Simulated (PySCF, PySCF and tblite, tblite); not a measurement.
# C₄H₁₀BNO₂: a path driven as rotation about a bond, and NMR exchange

How fast is rotation about a bond in C₄H₁₀BNO₂ (`COB(C)CNC=O`), and when do the exchanging lines merge?

Computed with tblite 0.8.0 (tight binding) and PySCF 2.14.0 (DFT, with response routines of our own); each step states its level. Atoms count from 0 throughout.

## 1. The molecule as given

18 atoms, charge 0, multiplicity 1; geometry from: force field or distance geometry start.

Bonds of the start (Å): B2–C3 1.60, B2–C4 1.59, C0–H10 1.12, C0–H8 1.12, C0–H9 1.12, C0–O1 1.40, C3–H11 1.10, C3–H12 1.10, C3–H13 1.11, C4–H14 1.12, C4–H15 1.11, C4–N5 1.46, C6–H17 1.08, C6–O7 1.26, N5–C6 1.44, N5–H16 1.04, O1–B2 1.48.

## 2. GFN2-xTB relaxation, start minimum

The job: settings as JSON, then the geometry in Å.

```
{"job": {"xc": "GFN2-xTB", "basis": "xTB", "kind": "relax"}, "charge": 0, "multiplicity": 1}
C     -2.360600    -0.919800    -0.096200
O     -1.193900    -0.665000    -0.831900
B     -0.376900     0.327300    -0.092400
C     -0.572200     1.885800    -0.420700
C      0.718400    -0.146200     0.960600
N      1.678100    -1.034000     0.306800
C      2.723900    -0.552200    -0.554400
O      2.854900     0.679400    -0.787400
H     -2.988200    -0.001600     0.003200
H     -2.155200    -1.354500     0.911000
H     -2.975200    -1.665300    -0.653600
H     -1.364200     2.010800    -1.178700
H      0.378300     2.298900    -0.780700
H     -0.863100     2.411400     0.511600
H      1.239400     0.738500     1.398100
H      0.204600    -0.688400     1.786000
H      1.631800    -2.055400     0.506000
H      3.411400    -1.263600    -0.999000
```

Launch:

```
$ OMP_NUM_THREADS=1 python ens_run.py task.json out
```

One launch serves the whole session.

Output:

```text
step      E/eV     max force
  0    -705.47811    4.148
  1    -705.83242    3.515
  2    -705.96194    1.526
  3    -706.03661    0.638
  4    -706.08381    0.431
  5    -706.10478    0.333
  6    -706.12702    0.287
  7    -706.13787    0.261
  8    -706.14553    0.206
  9    -706.15012    0.189
 10    -706.15502    0.200
 11    -706.16170    0.288
 12    -706.17211    0.297
 13    -706.18674    0.335
 14    -706.20440    0.313
 15    -706.22493    0.456
 16    -706.25324    0.694
 17    -706.29128    0.660
 18    -706.32717    0.554
 19    -706.34126    0.535
 20    -706.38281    0.471
 21    -706.41777    0.398
 22    -706.49907    0.525
 23    -706.56553    0.506
 24    -706.64153    0.563
 25    -706.62449    1.305
 26    -706.71621    0.448
 27    -706.73581    0.428
 28    -706.77203    0.325
 29    -706.78324    0.319
 30    -706.80030    0.343
 31    -706.81212    0.241
 32    -706.82110    0.200
 33    -706.82759    0.187
 34    -706.83519    0.210
 35    -706.84476    0.237
 36    -706.85535    0.234
 37    -706.86548    0.250
 38    -706.87422    0.245
 39    -706.88339    0.238
 40    -706.89225    0.216
 41    -706.89894    0.165
 42    -706.90220    0.117
 43    -706.90369    0.084
 44    -706.90465    0.085
 45    -706.90543    0.070
 46    -706.90598    0.055
 47    -706.90640    0.045
 48    -706.90678    0.061
 49    -706.90713    0.051
 50    -706.90742    0.035
 51    -706.90763    0.031
 52    -706.90779    0.039
 53    -706.90793    0.040
 54    -706.90805    0.025
 55    -706.90815    0.025
 56    -706.90824    0.024
 57    -706.90831    0.027
 58    -706.90839    0.021
 59    -706.90845    0.016
 60    -706.90851    0.019
 61    -706.90855    0.020
 62    -706.90860    0.018
 63    -706.90866    0.021
 64    -706.90871    0.021
 65    -706.90876    0.016
 66    -706.90880    0.015
 67    -706.90884    0.014
 68    -706.90888    0.018
 69    -706.90892    0.017
 70    -706.90895    0.015
 71    -706.90898    0.013
 72    -706.90902    0.016
 73    -706.90906    0.016
 74    -706.90910    0.017
 75    -706.90913    0.013
 76    -706.90915    0.011
 77    -706.90918    0.012
 78    -706.90921    0.017
 79    -706.90924    0.012
 80    -706.90927    0.013
 81    -706.90929    0.016
 82    -706.90933    0.018
 83    -706.90936    0.016
 84    -706.90939    0.011
 85    -706.90941    0.008
 86    -706.90943    0.011
 87    -706.90944    0.010
 88    -706.90945    0.007
 89    -706.90946    0.005
 90    -706.90946    0.005
 91    -706.90947    0.007
 92    -706.90947    0.005
 93    -706.90948    0.005
 94    -706.90948    0.006
 95    -706.90949    0.005
 96    -706.90949    0.005
 97    -706.90949    0.003
 98    -706.90950    0.003
 99    -706.90950    0.004
100    -706.90950    0.006
101    -706.90951    0.006
102    -706.90951    0.005
103    -706.90952    0.005
104    -706.90953    0.008
105    -706.90954    0.009
106    -706.90955    0.009
107    -706.90956    0.009
108    -706.90958    0.011
109    -706.90960    0.013
110    -706.90963    0.014
111    -706.90967    0.021
112    -706.90975    0.031
113    -706.90986    0.039
114    -706.91001    0.036
115    -706.91019    0.046
116    -706.91037    0.037
117    -706.90977    0.139
118    -706.91061    0.033
119    -706.91072    0.028
120    -706.91051    0.127
121    -706.91111    0.020
122    -706.91127    0.022
123    -706.90969    0.208
124    -706.91148    0.019
125    -706.91161    0.018
126    -706.91050    0.190
127    -706.91184    0.019
128    -706.91198    0.025
129    -706.91125    0.163
130    -706.91220    0.025
131    -706.91233    0.029
132    -706.91137    0.178
133    -706.91259    0.025
134    -706.91276    0.027
135    -706.91048    0.245
136    -706.91306    0.023
137    -706.91326    0.025
138    -706.90835    0.327
139    -706.91353    0.017
140    -706.91373    0.017
141    -706.90147    0.469
142    -706.91392    0.014
143    -706.91408    0.013
144    -706.90419    0.439
145    -706.91430    0.012
146    -706.91449    0.011
147    -706.90398    0.458
148    -706.91471    0.011
149    -706.91491    0.011
150    -706.90354    0.481
151    -706.91513    0.012
152    -706.91533    0.014
153    -706.90338    0.497
154    -706.91556    0.015
155    -706.91577    0.017
156    -706.90360    0.506
157    -706.91602    0.018
158    -706.91624    0.022
159    -706.90422    0.507
160    -706.91653    0.026
161    -706.91677    0.031
162    -706.90517    0.506
163    -706.91711    0.035
164    -706.91739    0.041
165    -706.90633    0.503
166    -706.91780    0.043
167    -706.91813    0.049
168    -706.90771    0.505
169    -706.91865    0.051
170    -706.91904    0.057
171    -706.90938    0.509
172    -706.91969    0.057
173    -706.92017    0.063
174    -706.91252    0.486
175    -706.92101    0.063
176    -706.92159    0.070
177    -706.91605    0.452
178    -706.92266    0.070
179    -706.92334    0.078
180    -706.91960    0.420
181    -706.92472    0.077
182    -706.92551    0.086
183    -706.92238    0.415
184    -706.92730    0.075
185    -706.92826    0.081
186    -706.92332    0.463
187    -706.93032    0.054
188    -706.93151    0.057
189    -706.92747    0.437
190    -706.93374    0.036
191    -706.93509    0.046
192    -706.93004    0.450
193    -706.93734    0.039
194    -706.93876    0.049
195    -706.93391    0.454
196    -706.94138    0.046
197    -706.94298    0.059
198    -706.93856    0.454
199    -706.94624    0.053
200    -706.94813    0.064
201    -706.94461    0.440
202    -706.95242    0.059
203    -706.95473    0.063
204    -706.95172    0.418
205    -706.96009    0.062
206    -706.96267    0.069
207    -706.95779    0.425
208    -706.96781    0.069
209    -706.97000    0.070
210    -706.96968    0.257
211    -706.97382    0.062
212    -706.97488    0.057
213    -706.97647    0.087
214    -706.97720    0.060
215    -706.97835    0.057
216    -706.97934    0.062
217    -706.98100    0.103
218    -706.98211    0.094
219    -706.98316    0.060
220    -706.98387    0.082
221    -706.98445    0.059
222    -706.98518    0.055
223    -706.98595    0.045
224    -706.98654    0.040
225    -706.98691    0.037
226    -706.98707    0.027
227    -706.98720    0.029
228    -706.98731    0.022
229    -706.98745    0.017
230    -706.98749    0.017
231    -706.98759    0.020
232    -706.98766    0.022
233    -706.98774    0.021
234    -706.98782    0.020
235    -706.98790    0.017
236    -706.98799    0.018
237    -706.98808    0.023
238    -706.98817    0.027
239    -706.98828    0.030
240    -706.98840    0.024
241    -706.98854    0.024
242    -706.98865    0.020
243    -706.98873    0.019
244    -706.98879    0.018
245    -706.98886    0.021
246    -706.98897    0.025
247    -706.98914    0.033
248    -706.98937    0.038
249    -706.98959    0.034
250    -706.98975    0.030
251    -706.98986    0.027
252    -706.98998    0.027
253    -706.99014    0.031
254    -706.99031    0.035
255    -706.99048    0.036
256    -706.99066    0.032
257    -706.99087    0.045
258    -706.99105    0.048
259    -706.99126    0.039
260    -706.99144    0.034
261    -706.99156    0.034
262    -706.99169    0.034
263    -706.99187    0.030
264    -706.99204    0.027
265    -706.99221    0.029
266    -706.99243    0.039
267    -706.99268    0.036
268    -706.99289    0.029
269    -706.99301    0.030
270    -706.99308    0.028
271    -706.99317    0.022
272    -706.99328    0.024
273    -706.99337    0.024
274    -706.99346    0.023
275    -706.99352    0.020
276    -706.99358    0.016
277    -706.99362    0.015
278    -706.99365    0.014
279    -706.99369    0.014
280    -706.99374    0.015
281    -706.99380    0.024
282    -706.99387    0.026
283    -706.99395    0.029
284    -706.99404    0.021
285    -706.99413    0.018
286    -706.99419    0.029
287    -706.99423    0.021
288    -706.99428    0.017
289    -706.99437    0.020
290    -706.99444    0.023
291    -706.99454    0.020
292    -706.99462    0.018
293    -706.99471    0.022
294    -706.99481    0.027
295    -706.99493    0.028
296    -706.99504    0.025
297    -706.99511    0.039
298    -706.99516    0.027
299    -706.99522    0.016
300    -706.99527    0.012
301    -706.99530    0.011
302    -706.99532    0.009
303    -706.99534    0.010
304    -706.99535    0.008
305    -706.99537    0.008
306    -706.99539    0.010
307    -706.99541    0.011
308    -706.99543    0.016
309    -706.99546    0.018
310    -706.99548    0.014
311    -706.99550    0.014
312    -706.99552    0.011
313    -706.99553    0.009
314    -706.99554    0.010
315    -706.99556    0.009
316    -706.99557    0.009
317    -706.99559    0.008
318    -706.99560    0.009
319    -706.99562    0.010
320    -706.99564    0.009
321    -706.99565    0.017
322    -706.99567    0.013
323    -706.99569    0.016
324    -706.99571    0.015
325    -706.99575    0.019
326    -706.99581    0.017
327    -706.99588    0.023
328    -706.99593    0.028
329    -706.99597    0.022
330    -706.99604    0.012
331    -706.99608    0.012
332    -706.99612    0.012
333    -706.99617    0.012
334    -706.99622    0.014
335    -706.99627    0.016
336    -706.99630    0.012
337    -706.99632    0.013
338    -706.99633    0.006
339    -706.99634    0.005
340    -706.99635    0.005
341    -706.99636    0.006
342    -706.99637    0.006
343    -706.99637    0.006
344    -706.99638    0.005
345    -706.99640    0.006
346    -706.99640    0.006
347    -706.99641    0.006
348    -706.99641    0.006
349    -706.99642    0.004
350    -706.99642    0.004
351    -706.99642    0.004
352    -706.99643    0.005
353    -706.99643    0.004
354    -706.99643    0.004
355    -706.99644    0.003
356    -706.99644    0.004
357    -706.99644    0.003
358    -706.99644    0.003
359    -706.99644    0.003
```

Relaxing gained 1.518 eV and moved the atoms by 1.21 Å on average (rms).

## 3. Relaxed scan, rotation

The job: settings as JSON, then the geometry in Å.

```
{"job": {"xc": "GFN2-xTB", "basis": "xTB", "coordinate": [["t", [3, 2, 1, 0], 0.5], ["t", [4, 2, 1, 0], 0.5]], "kind": "drive"}, "charge": 0, "multiplicity": 1}
C     -2.300002    -0.897549    -0.570587
O     -0.958853    -0.736333    -0.171395
B     -0.388782     0.435841     0.125613
C     -1.152764     1.830253     0.084181
C      1.148165     0.365468     0.559762
N      1.729582    -0.960382     0.438150
C      2.928812    -1.167349    -0.121772
O      3.690051    -0.306444    -0.494530
H     -2.977277    -0.643457     0.248392
H     -2.441756    -1.943446    -0.845149
H     -2.532479    -0.262435    -1.427921
H     -2.051706     1.810276     0.698843
H     -1.480328     2.059834    -0.929051
H     -0.538544     2.658488     0.422602
H      1.766883     1.030541    -0.049373
H      1.263940     0.714771     1.594644
H      1.114160    -1.735849     0.620866
H      3.172138    -2.245913    -0.194931
```

Output:

```text
point  coordinate     E/eV
  0    104.500     -706.95704
  1    118.900     -706.84973
  2    133.700     -706.69286
  3    148.900     -706.54703
  4    164.700     -706.45181
  5    180.200     -706.43157
  6    195.400     -706.44167
  7    211.200     -706.54449
  8    226.300     -706.70576
  9    241.000     -706.82506
 10    255.600     -706.89583
 11    270.100     -706.93184
```

The highest point is number 5, 12.1 kcal/mol above the first.

## 4. Nudged elastic band, leg 1

The job, as its differences from that of step 3:

```diff
@@ -1,2 +1,2 @@
-{"job": {"xc": "GFN2-xTB", "basis": "xTB", "coordinate": [["t", [3, 2, 1, 0], 0.5], ["t", [4, 2, 1, 0], 0.5]], "kind": "drive"}, "charge": 0, "multiplicity": 1}
+{"job": {"xc": "GFN2-xTB", "basis": "xTB", "kind": "neb"}, "charge": 0, "multiplicity": 1}
 C     -2.300002    -0.897549    -0.570587
```

Output:

```text
image   E - E0 / eV
  0       0.0000
  1       0.0664
  2       0.5815
  3       0.1003
  4       0.0472
  5       0.0104
  6       0.0012
```

The run did not converge, so its numbers are no properties of the molecule.

## 5. Saddle search, leg 1

The job: settings as JSON, then the geometry in Å.

```
{"job": {"xc": "GFN2-xTB", "basis": "xTB", "kind": "saddle"}, "charge": 0, "multiplicity": 1}
C     -1.930725    -1.256822    -0.799289
O     -1.251422    -0.291110    -0.087075
B     -0.486142     0.728748     0.196336
C     -1.057647     2.218822     0.336844
C      1.077607     0.494228     0.540359
N      1.480590    -0.902498     0.555942
C      2.465021    -1.377540    -0.217636
O      3.158607    -0.721938    -0.958723
H     -2.563563    -1.827423    -0.113092
H     -1.230331    -1.946903    -1.288509
H     -2.568843    -0.795446    -1.562906
H     -1.742347     2.284439     1.179838
H     -1.620000     2.519128    -0.543941
H     -0.272127     2.950708     0.498223
H      1.699259     0.975152    -0.220340
H      1.343956     0.956949     1.497591
H      0.904470    -1.536108     1.086007
H      2.593638    -2.472386    -0.099630
```

Output:

```text
step      E/eV     max force
  0    -706.43157   0.0280
  1    -706.43479   0.1203
  2    -706.43343   0.0276
  3    -706.43493   0.0584
  4    -706.43420   0.0191
  5    -706.43502   0.0090
  6    -706.43579   0.0282
  7    -706.43538   0.0057
  8    -706.43585   0.0132
  9    -706.43635   0.0175
 10    -706.43676   0.0189
 11    -706.43723   0.0144
 12    -706.43788   0.0355
 13    -706.43746   0.0088
 14    -706.43783   0.0136
 15    -706.43812   0.0215
 16    -706.43841   0.0168
 17    -706.43879   0.0273
 18    -706.43916   0.0355
 19    -706.43955   0.0374
 20    -706.43999   0.0250
 21    -706.44061   0.0278
 22    -706.44105   0.0546
 23    -706.44089   0.0127
 24    -706.44126   0.0132
 25    -706.44156   0.0184
 26    -706.44192   0.0105
 27    -706.44237   0.0214
 28    -706.44281   0.0323
 29    -706.44330   0.0355
 30    -706.44370   0.0592
 31    -706.44403   0.0456
 32    -706.44447   0.0623
 33    -706.44493   0.0687
 34    -706.44552   0.0651
 35    -706.44628   0.0818
 36    -706.44730   0.0793
 37    -706.44827   0.1819
 38    -706.44787   0.0390
 39    -706.44872   0.0409
 40    -706.44957   0.0731
 41    -706.45050   0.0447
 42    -706.45179   0.0945
 43    -706.45107   0.0190
 44    -706.45182   0.0357
 45    -706.45249   0.0579
 46    -706.45328   0.0439
 47    -706.45449   0.0626
 48    -706.45574   0.0830
 49    -706.45695   0.1123
 50    -706.45829   0.1175
 51    -706.45957   0.0979
 52    -706.46098   0.1529
 53    -706.46261   0.1962
 54    -706.46387   0.0774
 55    -706.46197   0.4949
 56    -706.46482   0.0432
 57    -706.46541   0.0869
 58    -706.46519   0.0283
 59    -706.46546   0.0318
 60    -706.46561   0.0075
 61    -706.46567   0.0214
 62    -706.46568   0.0091
 63    -706.46569   0.0000
lowest wavenumbers (cm-1): -295.8 42.0 54.8 69.3 101.8 126.0
```

Point group C1; 1 imaginary mode, 296i cm⁻¹, carried by O1, C0. Steps downhill from it reached both ends.

## 6. Shieldings, start: PBE0/pcSseg-1

The job: settings as JSON, then the geometry in Å.

```
{"job": {"kind": "nmr", "xc": "PBE0", "basis": "pcSseg-1", "pop": false}, "charge": 0, "multiplicity": 1}
C     -2.300002    -0.897549    -0.570587
O     -0.958853    -0.736333    -0.171395
B     -0.388782     0.435841     0.125613
C     -1.152764     1.830253     0.084181
C      1.148165     0.365468     0.559762
N      1.729582    -0.960382     0.438150
C      2.928812    -1.167349    -0.121772
O      3.690051    -0.306444    -0.494530
H     -2.977277    -0.643457     0.248392
H     -2.441756    -1.943446    -0.845149
H     -2.532479    -0.262435    -1.427921
H     -2.051706     1.810276     0.698843
H     -1.480328     2.059834    -0.929051
H     -0.538544     2.658488     0.422602
H      1.766883     1.030541    -0.049373
H      1.263940     0.714771     1.594644
H      1.114160    -1.735849     0.620866
H      3.172138    -2.245913    -0.194931
```

Output:

```text
coarse grid: 14864 points
cycle   1  E = -387.8162941001  dE =  1.110e+00  |g| = 9.771e-01  |ddm| = 3.590e+00
cycle   2  E = -387.2674674301  dE =  5.488e-01  |g| = 1.927e+00  |ddm| = 2.469e+00
cycle   3  E = -387.9892585260  dE = -7.218e-01  |g| = 2.783e-01  |ddm| = 1.923e+00
cycle   4  E = -388.0036389884  dE = -1.438e-02  |g| = 1.106e-01  |ddm| = 2.709e-01
cycle   5  E = -388.0056787803  dE = -2.040e-03  |g| = 3.315e-02  |ddm| = 8.135e-02
cycle   6  E = -388.0059036121  dE = -2.248e-04  |g| = 6.991e-03  |ddm| = 2.546e-02
cycle   7  E = -388.0059130904  dE = -9.478e-06  |g| = 2.119e-03  |ddm| = 5.697e-03
final grid: 143168 points
cycle   8  E = -388.0687247089  dE = -2.036e-05  |g| = 1.609e-02  |ddm| = 2.726e-02
cycle   9  E = -388.0686150535  dE =  1.097e-04  |g| = 2.901e-02  |ddm| = 2.855e-02
cycle  10  E = -388.0687730326  dE = -1.580e-04  |g| = 3.386e-03  |ddm| = 2.018e-02
cycle  11  E = -388.0687752992  dE = -2.267e-06  |g| = 5.082e-04  |ddm| = 2.363e-03
cycle  12  E = -388.0687753424  dE = -4.323e-08  |g| = 1.610e-04  |ddm| = 4.629e-04
cycle  13  E = -388.0687753475  dE = -5.055e-09  |g| = 3.073e-05  |ddm| = 1.293e-04
cycle  14  E = -388.0687753477  dE = -1.945e-10  |g| = 1.133e-05  |ddm| = 3.005e-05
converged SCF energy = -388.0687753477

GIAO shielding tensors (ppm)
atom      isotropic    diamagn.    paramagn.     s11        s22        s33       span
  0 C      130.955     243.200    -112.245    105.382    105.947    181.535     76.153
  1 O      173.863     398.552    -224.688    -16.783    173.016    365.357    382.139
  2 B       49.408     193.051    -143.642      5.871     45.569     96.785     90.914
  3 C      186.053     255.957     -69.904    175.237    190.202    192.720     17.483
  4 C      152.301     255.516    -103.214    122.136    153.950    180.818     58.682
  5 N      138.889     329.772    -190.883     28.671    165.856    222.140    193.469
  6 C       26.595     243.077    -216.482    -68.834     54.389     94.229    163.063
  7 O      -70.730     400.854    -471.585   -376.632   -183.823    348.263    724.895
  8 H       27.762      28.882      -1.119     24.114     25.768     33.405      9.291
  9 H       27.483      28.385      -0.902     23.340     26.098     33.011      9.671
 10 H       27.793      29.376      -1.583     24.035     26.271     33.073      9.038
 11 H       31.498      31.312       0.186     27.040     29.698     37.757     10.717
 12 H       31.422      31.702      -0.280     27.322     29.339     37.604     10.282
 13 H       31.152      32.153      -1.001     26.887     30.024     36.547      9.660
 14 H       27.366      34.049      -6.683     22.449     29.425     30.223      7.774
 15 H       29.209      32.310      -3.100     23.517     29.067     35.044     11.527
 16 H       26.784      36.283      -9.499     21.232     28.435     30.685      9.454
 17 H       23.569      25.468      -1.899     19.413     23.547     27.747      8.335
```

Wall time 24 s (1 thread of Arm Neoverse V1, shared host); peak memory 0.84 GiB.

This run: HOMO -6.97 eV, LUMO 0.26 eV; dipole 5.72 D.

(Continued in part 2 of 2.)
